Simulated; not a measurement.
# Cr: the order of phases at one pressure, part 2 of 2

Aim: bring Cr in several structures (bcc, hcp, diamond, beta tin, sc) to one pressure and rank them by enthalpy. The pressure is set by scaling the first phase. The runs shown use PAW.

DFT PBEsol; a cell built from a prototype (bcc type), not taken from measurement.

### Step 9. Diamond relaxed under pressure, PAW

input.yaml

```yaml
crystal:
  lattice:
    - [0.0, 1.6790070152, 1.6790070152]
    - [1.6790070152, 0.0, 1.6790070152]
    - [1.6790070152, 1.6790070152, 0.0]
  atoms:
    - { symbol: Cr, position: [-0.125, -0.125, -0.125], spin: 2.0 }
    - { symbol: Cr, position: [0.125, 0.125, 0.125], spin: 2.0 }
magnetization:
  spin_polarized: true
kpoints:
  mp_grid: { grid: [18, 18, 18] }
scf:
  occupations: { method: fermi_dirac, width: 0.05 }
hamiltonian:
  xc: pbesol
  pseudopotentials: { kind: paw }
output:
  forces: true
  stress: true
  eigenvalues: true
  write_density: true
  write_potential: true
  elf: true
  volumetric_format: npy
relax:
  f_tol: 0.005
  max_steps: 40
  cell: { p_target: 1400.0, stress_tol: 0.7 }
```

Started as:

```
dft run input.yaml --threads 2 --pin off --max-ram 7168MiB --backend cpu --events-out ev --progress --plain --runs-dir out
```

Log, shortened:

```text
[...]
Pseudopotentials: kind: paw
Pseudopotential: Cr, paw, valence charge 14, recommended cutoff 420 eV (normal)
Functional definition: PBEsol
[...]
Crystal: 2 atoms, lattice volume = 9.466 Å³
Basis set: ecut = 420 eV, 169 PW (Γ), exchange–correlation on 32×32×32 points (8 copies of the dense FFT grid, shifted against one another)
Bands: 20, of which v1, the nominal top of the filled ones, is band 14 counted from 1 (13 counted from 0)
Symmetry: 48 space group operations
Space group: Fd-3m (ITA 227), of the structure as read, at distance tolerance 2.1e-5 Å
Magnetic group: BNS 227.128 (UNI 1630), of the structure as read, at distance tolerance 2.1e-5 Å
k-points: 195 of 5832
[...]
Starting moments: Σ|m| = 4 μB on 2 of 2 sites
[...]
SCF iter   1: F=—  HF=-6569.635124 eV  |F-HF|=—  |Δ(HF+E_count)|=         —  Δρ=1.88e-1 (↑1.46e-1 ↓1.88e-1)  dr2=1.03e0  dr2_m=1.58e0  M=1.852 μB ∫|m|=1.852 μB  β_m=0.30  ethr=3.10e-3  ⟨swp⟩=5.7  Hψ=35369  notcnv=0
[...]
WARN: the starting moments were not kept: the SCF closed with an absolute magnetisation of 7.8e-7 μB, where they sum to 4 μB in size (2 sites). That is at most 0.1 of that sum. Measured as dr2_m measures the in/out step, that magnetisation stands 1.8e-13 eV from none, at or under the [...]
relax step   1: F+E_penalty+E_count = -6653.57778261 eV  Δ(F+E_penalty+E_count) = +0.000e0 eV  max|allowed force component| = 2.220e-16 eV/Å  Δτ_max = 0.0000 Å  P = +1794.803 GPa  Ω = 9.466 Å³  (11 SCF iters, accepted)
[...]
relax step   2: F+E_penalty+E_count = -6663.46495774 eV  Δ(F+E_penalty+E_count) = -9.887e0 eV  max|allowed force component| = 1.480e-15 eV/Å  Δτ_max = 0.0000 Å  P = +1273.424 GPa  Ω = 10.516 Å³  energy of the carried Pulay correction = -4.110e-2 eV  (10 SCF iters, dr2 threshold 2.00e-7 [...]
relax step   3: F+E_penalty+E_count = -6661.18661505 eV  Δ(F+E_penalty+E_count) = +2.278e0 eV  max|allowed force component| = 1.332e-15 eV/Å  Δτ_max = 0.0000 Å  P = +1389.254 GPa  Ω = 10.241 Å³  energy of the carried Pulay correction = -3.073e-2 eV  (9 SCF iters, dr2 threshold 2.00e-7 eV, accepted)
[...]
```

### Step 10. The log goes on: diamond relaxed under pressure, PAW files

The log, continued, shortened:

```text
[...]
SCF iter   1: F=—  HF=-6660.971370 eV  |F-HF|=—  |Δ(HF+E_count)|=         —  Δρ=1.32e-3 (↑1.08e-3 ↓1.32e-3)  dr2=2.49e-4  dr2_m=2.32e-5  M=0.001 μB ∫|m|=0.001 μB  β_m=0.30  ethr=1.00e-6  ⟨swp⟩=1.1  Hψ=33333  notcnv=0
[...]
relax step   4: F+E_penalty+E_count = -6660.97130378 eV  Δ(F+E_penalty+E_count) = +2.153e-1 eV  max|allowed force component| = 1.776e-15 eV/Å  Δτ_max = 0.0000 Å  P = +1400.348 GPa  Ω = 10.216 Å³  energy of the carried Pulay correction = -2.978e-2 eV  (7 SCF iters, dr2 threshold 2.00e-7 [...]
relax step   6: F+E_penalty+E_count = -6660.96083324 eV  Δ(F+E_penalty+E_count) = +3.463e-2 eV  max|allowed force component| = 1.850e-15 eV/Å  Δτ_max = 0.0000 Å  P = +1400.001 GPa  Ω = 10.212 Å³  energy of the carried Pulay correction = +1.098e-4 eV  (5 SCF iters, dr2 threshold 2.00e-7 [...]
       -0.000000    1400.029865      -0.000000
       -0.000000      -0.000000    1400.029865
  P = ⅓ Tr σ = 1400.0299 GPa (14000.299 kbar)
--- Band table (eV; the first three rows and the last of 390) ---
  k-point 0 ↑: bands = ["-33.5153", "-19.7473", "-3.4990", "-3.4990", "-3.4990", "3.6184", "3.6184", "3.6184", "35.1100", "35.6910", "35.6910", "41.8569", "41.8569", "41.8569", "49.5789", "49.5789", "49.5789", "55.3353", "55.3353", "65.3419"]
[...]
--- Relaxed structure (5 steps of the walk, 5 accepted, 2 SCFs on fresh bases) ---
  F+E_penalty+E_count = -6660.96059321 eV   max|allowed force component| = 2.072e-15 eV/Å   (the final SCF, on the basis selected at the relaxed cell)
  cell:  # Å, volume = 10.2118 Å³
    - [-1.7157073107003131e-34, 1.7219619504002688, 1.7219619504002688]
    - [1.7219619504002688, -3.753856105861047e-34, 1.7219619504002688]
    - [1.7219619504002688, 1.7219619504002688, -6.623983642764268e-34]
  atoms:
    - { symbol: Cr, position: [-0.125, -0.125, -0.125] }
    - { symbol: Cr, position: [0.125, 0.125, 0.125] }
```

Wall time 34 s (2 threads of Arm Neoverse V2, shared host); peak memory 0.34 GiB.

The steps of the relaxation:

| step | energy from step 1 (eV/cell) | largest force component (eV/Å) | pressure (GPa) | volume (Å³) |
| --- | --- | --- | --- | --- |
| 1 | 0.0000 | 0.0000 | 1794.80 | 9.47 |
| 2 | -9.8872 | 0.0000 | 1273.42 | 10.52 |
| 3 | -7.6088 | 0.0000 | 1389.25 | 10.24 |
| 4 | -7.3935 | 0.0000 | 1400.35 | 10.22 |
| 5 | -7.4177 | 0.0000 | 1398.22 | 10.22 |
| 6 | -7.3831 | 0.0000 | 1400.00 | 10.21 |
| 7 | -7.3828 | 0.0000 | 1400.03 | 10.21 |

Step 1 is the start. Steps 5, 7 repeat the geometry before on a plane-wave basis chosen anew for that cell, so the energy can jump there without any move; the table keeps such jumps.

| input's cell | before | after | change |
| --- | --- | --- | --- |
| a (Å) | 2.374 | 2.435 | +2.6 % |
| b (Å) | 2.374 | 2.435 | +2.6 % |
| c (Å) | 2.374 | 2.435 | +2.6 % |
| volume (Å³/atom) | 4.73 | 5.11 | +7.9 % |

Result: pressure 1400.03 GPa; no gap.

### Step 11. Beta tin relaxed under pressure, PAW

input.yaml

```yaml
crystal:
  lattice:
    - [-1.6089488079, 1.6089488079, 0.8849218443]
    - [1.6089488079, -1.6089488079, 0.8849218443]
    - [1.6089488079, 1.6089488079, -0.8849218443]
  atoms:
    - { symbol: Cr, position: [-0.375, -0.125, -0.25], spin: 2.0 }
    - { symbol: Cr, position: [0.375, 0.125, 0.25], spin: 2.0 }
magnetization:
  spin_polarized: true
kpoints:
  mp_grid: { grid: [24, 24, 24] }
scf:
  occupations: { method: fermi_dirac, width: 0.05 }
hamiltonian:
  xc: pbesol
  pseudopotentials: { kind: paw }
output:
  forces: true
  stress: true
  eigenvalues: true
  write_density: true
  write_potential: true
  elf: true
  volumetric_format: npy
relax:
  f_tol: 0.005
  max_steps: 40
  cell: { p_target: 1400.0, stress_tol: 0.7 }
```

Started as:

```
dft run input.yaml --threads 2 --pin off --max-ram 7168MiB --backend cpu --events-out ev --progress --plain --runs-dir out
```

Log, shortened:

```text
[...]
[... 3 set-up lines as earlier in the session ...]
[...]
Crystal: 2 atoms, lattice volume = 9.163 Å³
Basis set: ecut = 420 eV, 175 PW (Γ), exchange–correlation on 36×36×36 points (8 copies of the dense FFT grid, shifted against one another)
Bands: 20, of which v1, the nominal top of the filled ones, is band 14 counted from 1 (13 counted from 0)
Symmetry: 16 space group operations
Space group: I41/amd (ITA 141), of the structure as read, at distance tolerance 2.1e-5 Å
Magnetic group: BNS 141.551 (UNI 1211), of the structure as read, at distance tolerance 2.1e-5 Å
k-points: 1063 of 13824
[...]
Starting moments: Σ|m| = 4 μB on 2 of 2 sites
[...]
SCF iter   1: F=—  HF=-6616.816920 eV  |F-HF|=—  |Δ(HF+E_count)|=         —  Δρ=1.63e-1 (↑1.63e-1 ↓1.56e-1)  dr2=4.95e-1  dr2_m=1.77e0  M=1.749 μB ∫|m|=1.749 μB  β_m=0.30  ethr=1.78e-3  ⟨swp⟩=1.0  Hψ=236186  notcnv=0
[...]
WARN: the starting moments were not kept: the SCF closed with an absolute magnetisation of 3.5e-7 μB, where they sum to 4 μB in size (2 sites). That is at most 0.1 of that sum. Measured as dr2_m measures the in/out step, that magnetisation stands 4.2e-14 eV from none, at or under the [...]
relax step   1: F+E_penalty+E_count = -6668.46693516 eV  Δ(F+E_penalty+E_count) = +0.000e0 eV  max|allowed force component| = 3.053e-16 eV/Å  Δτ_max = 0.0000 Å  P = +1365.428 GPa  Ω = 9.163 Å³  (10 SCF iters, accepted)
[...]
relax step   2: F+E_penalty+E_count = -6667.69777825 eV  Δ(F+E_penalty+E_count) = +7.692e-1 eV  max|allowed force component| = 0.000e0 eV/Å  Δτ_max = 0.0000 Å  P = +1408.017 GPa  Ω = 9.065 Å³  energy of the carried Pulay correction = +1.377e-3 eV  (7 SCF iters, dr2 threshold 2.00e-7 eV, accepted)
[...]
relax step   3: F+E_penalty+E_count = -6667.98633496 eV  Δ(F+E_penalty+E_count) = -2.886e-1 eV  max|allowed force component| = 6.939e-17 eV/Å  Δτ_max = 0.0000 Å  P = +1393.921 GPa  Ω = 9.093 Å³  energy of the carried Pulay correction = +9.094e-4 eV  (6 SCF iters, dr2 threshold 2.00e-7 eV, accepted)
[...]
```

### Step 12. More of the same log: beta_tin relaxed under pressure, PAW files

The log, continued, shortened:

```text
SCF iter   1: F=—  HF=-6667.870151 eV  |F-HF|=—  |Δ(HF+E_count)|=         —  Δρ=2.09e-3 (↑1.17e-3 ↓2.09e-3)  dr2=5.14e-5  dr2_m=2.04e-4  M=0.001 μB ∫|m|=0.002 μB  β_m=0.65  ethr=2.11e-7  ⟨swp⟩=3.1  Hψ=235566  notcnv=0
[...]
relax step   4: F+E_penalty+E_count = -6667.87099522 eV  Δ(F+E_penalty+E_count) = +1.153e-1 eV  max|allowed force component| = 2.776e-17 eV/Å  Δτ_max = 0.0000 Å  P = +1400.091 GPa  Ω = 9.080 Å³  energy of the carried Pulay correction = +1.122e-3 eV  (6 SCF iters, dr2 threshold 2.00e-7 eV, accepted)
[...]
relax step   5: F+E_penalty+E_count = -6667.86986547 eV  Δ(F+E_penalty+E_count) = +1.130e-3 eV  max|allowed force component| = 2.776e-17 eV/Å  Δτ_max = 0.0000 Å  P = +1400.171 GPa  Ω = 9.080 Å³  energy of the carried Pulay correction = +1.122e-3 eV  (5 SCF iters, dr2 threshold 2.00e-7 eV, accepted)
[...]
        0.000000       0.000000    1399.880898
  P = ⅓ Tr σ = 1400.1582 GPa (14001.582 kbar)
--- Band table (eV; the first three rows and the last of 2126) ---
  k-point 0 ↑: bands = ["-26.3093", "-19.4007", "2.1520", "2.1520", "10.9925", "10.9925", "11.4727", "11.5421", "34.5363", "41.5515", "43.7356", "44.5173", "45.5244", "53.7483", "53.7483", "54.1044", "54.1044", "59.5729", "62.8852", "72.7001"]
[...]
--- Relaxed structure (5 steps of the walk, 5 accepted, 1 SCFs on fresh bases) ---
  F+E_penalty+E_count = -6667.86927551 eV   max|allowed force component| = 6.939e-17 eV/Å   (the final SCF, on the basis selected at the relaxed cell)
  cell:  # Å, volume = 9.0795 Å³
    - [-1.6293220116734022, 1.6293220116734022, 0.8550454280349331]
    - [1.6293220116734022, -1.6293220116734022, 0.8550454280349331]
    - [1.6293220116734022, 1.6293220116734022, -0.8550454280349331]
  atoms:
    - { symbol: Cr, position: [-0.37500000000000006, -0.125, -0.25000000000000006] }
    - { symbol: Cr, position: [0.37500000000000006, 0.125, 0.25000000000000006] }
```

It took 2.2 min on 2 threads of Arm Neoverse V2, shared host; peak memory 0.7 GiB.

The steps of the relaxation:

| step | energy from step 1 (eV/cell) | largest force component (eV/Å) | pressure (GPa) | volume (Å³) |
| --- | --- | --- | --- | --- |
| 1 | 0.0000 | 0.0000 | 1365.43 | 9.16 |
| 2 | 0.7692 | 0.0000 | 1408.02 | 9.07 |
| 3 | 0.4806 | 0.0000 | 1393.92 | 9.09 |
| 4 | 0.5959 | 0.0000 | 1400.09 | 9.08 |
| 5 | 0.5971 | 0.0000 | 1400.17 | 9.08 |
| 6 | 0.5977 | 0.0000 | 1400.16 | 9.08 |

Step 1 is the start. Step 6 repeats the geometry before on a plane-wave basis chosen anew for that cell, so the energy can jump there without any move; the table keeps such jumps.

| input's cell | before | after | change |
| --- | --- | --- | --- |
| a (Å) | 2.441 | 2.458 | +0.7 % |
| b (Å) | 2.441 | 2.458 | +0.7 % |
| c (Å) | 2.441 | 2.458 | +0.7 % |
| α (°) | 97.55 | 96.95 | -0.60° |
| β (°) | 97.55 | 96.95 | -0.60° |
| γ (°) | 137.50 | 139.28 | +1.79° |
| volume (Å³/atom) | 4.58 | 4.54 | -0.9 % |

Read from it: pressure 1400.16 GPa; no gap.

### Step 13. Sc relaxed under pressure, PAW

input.yaml

```yaml
crystal:
  lattice:
    - [1.6653192102, 0.0, 0.0]
    - [0.0, 1.6653192102, 0.0]
    - [0.0, 0.0, 1.6653192102]
  atoms:
    - { symbol: Cr, position: [0.0, 0.0, 0.0], spin: 2.0 }
magnetization:
  spin_polarized: true
kpoints:
  mp_grid: { grid: [22, 22, 22] }
scf:
  occupations: { method: fermi_dirac, width: 0.05 }
hamiltonian:
  xc: pbesol
  pseudopotentials: { kind: paw }
output:
  forces: true
  stress: true
  eigenvalues: true
relax:
  f_tol: 0.005
  max_steps: 40
  cell: { p_target: 1400.0, stress_tol: 0.7 }
```

Started as:

```
dft run input.yaml --threads 2 --pin off --max-ram 7168MiB --backend cpu --events-out ev --progress --plain --runs-dir out
```

Log, shortened:

```text
[...]
[... 3 set-up lines as earlier in the session ...]
[...]
Crystal: 1 atoms, lattice volume = 4.618 Å³
Basis set: ecut = 420 eV, 81 PW (Γ), exchange–correlation on 24×24×24 points (8 copies of the dense FFT grid, shifted against one another)
Bands: 12, of which v1, the nominal top of the filled ones, is band 7 counted from 1 (6 counted from 0)
[... 1 set-up line as earlier in the session ...]
Space group: Pm-3m (ITA 221), of the structure as read, at distance tolerance 1.7e-5 Å
Magnetic group: BNS 221.92 (UNI 1594), of the structure as read, at distance tolerance 1.7e-5 Å
k-points: 364 of 10648
[...]
Starting moments: Σ|m| = 2 μB on 1 of 1 site
[...]
SCF iter   1: F=—  HF=-3307.277088 eV  |F-HF|=—  |Δ(HF+E_count)|=         —  Δρ=1.74e-1 (↑1.57e-1 ↓1.74e-1)  dr2=1.87e-1  dr2_m=9.78e-1  M=0.845 μB ∫|m|=0.845 μB  β_m=0.30  ethr=1.33e-3  ⟨swp⟩=1.0  Hψ=58440  notcnv=0
[...]
WARN: the starting moments were not kept: the SCF closed with an absolute magnetisation of 3.7e-8 μB, where they sum to 2 μB in size (1 site). That is at most 0.1 of that sum. Measured as dr2_m measures the in/out step, that magnetisation stands 1.4e-15 eV from none, at or under the [...]
Free energy (F): -3333.254046 eV
[...]
E sigma→0 (E₀):  -3333.251330 eV
Entropy (-TS):   -0.005433 eV (-5.433 meV/atom)
Fermi energy:    50.664059 eV
[...]
--- Forces (eV/Å), atoms counted from 1 ---
  atom   1  Cr    -0.00000000     0.00000000     0.00000000
[...]
--- Stress (GPa, compression-positive) ---
     1399.610951      -0.000000      -0.000000
       -0.000000    1399.610951       0.000000
        0.000000       0.000000    1399.610951
  P = ⅓ Tr σ = 1399.6110 GPa (13996.110 kbar)
--- Band table (eV; the first three rows and the last of 728) ---
  k-point 0 ↑: bands = ["-27.4816", "10.0227", "10.0227", "10.0227", "39.1370", "39.1370", "43.4524", "58.6594", "58.6594", "58.6594", "88.2000", "88.2000"]
[...]
--- Relaxed structure (2 steps of the walk, 2 accepted, 1 SCFs on fresh bases) ---
  F+E_penalty+E_count = -3333.25404620 eV   max|allowed force component| = 0.000e0 eV/Å   (the final SCF, on the basis selected at the relaxed cell)
  cell:  # Å, volume = 4.6227 Å³
    - [1.665836605078238, -1.2037062152420224e-35, 4.012354050806741e-36]
    - [-1.2037062152420224e-35, 1.665836605078238, 5.0154425635084264e-37]
    - [0.0, 5.0154425635084264e-37, 1.665836605078238]
  atoms:
    - { symbol: Cr, position: [0.0, 0.0, 0.0] }
```

Run time: 8.5 s. Hardware: 2 threads of Arm Neoverse V2, shared host; peak memory 0.32 GiB.

Relaxation path:

| step | energy from step 1 (eV/cell) | largest force component (eV/Å) | pressure (GPa) | volume (Å³) |
| --- | --- | --- | --- | --- |
| 1 | 0.0000 | 0.0000 | 1403.50 | 4.62 |
| 2 | -0.0376 | 0.0000 | 1399.61 | 4.62 |
| 3 | -0.0377 | 0.0000 | 1399.61 | 4.62 |

Step 1 is the start. Step 3 repeats the geometry before on a plane-wave basis chosen anew for that cell, so the energy can jump there without any move; the table keeps such jumps.

| input's cell | before | after | change |
| --- | --- | --- | --- |
| a (Å) | 1.665 | 1.666 | +0.0 % |
| b (Å) | 1.665 | 1.666 | +0.0 % |
| c (Å) | 1.665 | 1.666 | +0.0 % |
| volume (Å³/atom) | 4.62 | 4.62 | +0.1 % |

Result: pressure 1399.61 GPa; no gap.

### Step 14. All runs together

Enthalpy per atom, H = F + pV at p = 1400 GPa, from each method's lowest phase:

```
method     start  space group, start → end  volume (Å³/atom)  pressure (GPa)  enthalpy (meV/atom)
   PAW       bcc             Im-3m → Im-3m             4.506          1400.0                 35.7
   PAW       hcp       P6_3/mmc → P6_3/mmc             4.402          1400.4                  0.0
   PAW   diamond             Fd-3m → Fd-3m             5.106          1400.0               9628.0
   PAW  beta tin       I4_1/amd → I4_1/amd             4.540          1400.2               1226.8
   PAW        sc             Pm-3m → Pm-3m             4.623          1399.6               2632.3
```

### Step 15. Summary of results

This closing draws on all 2 parts.

| quantity | value |
| --- | --- |
| pressure | 1400 GPa |
| lowest (PAW) | hcp, 35.7 meV/atom under bcc |

What this shows: By PAW the order is hcp < bcc < beta tin < sc < diamond. Only these structures were tried, with electrons smeared by 0.05 eV and without vibrations, so the true ground state may be another. The k meshes differ between phases and weren't tested, which can move differences by some meV.

At pressures up to 1400 GPa the PAW spheres may overlap and frozen cores may not hold, so those PAW values are rough without an all-electron check.
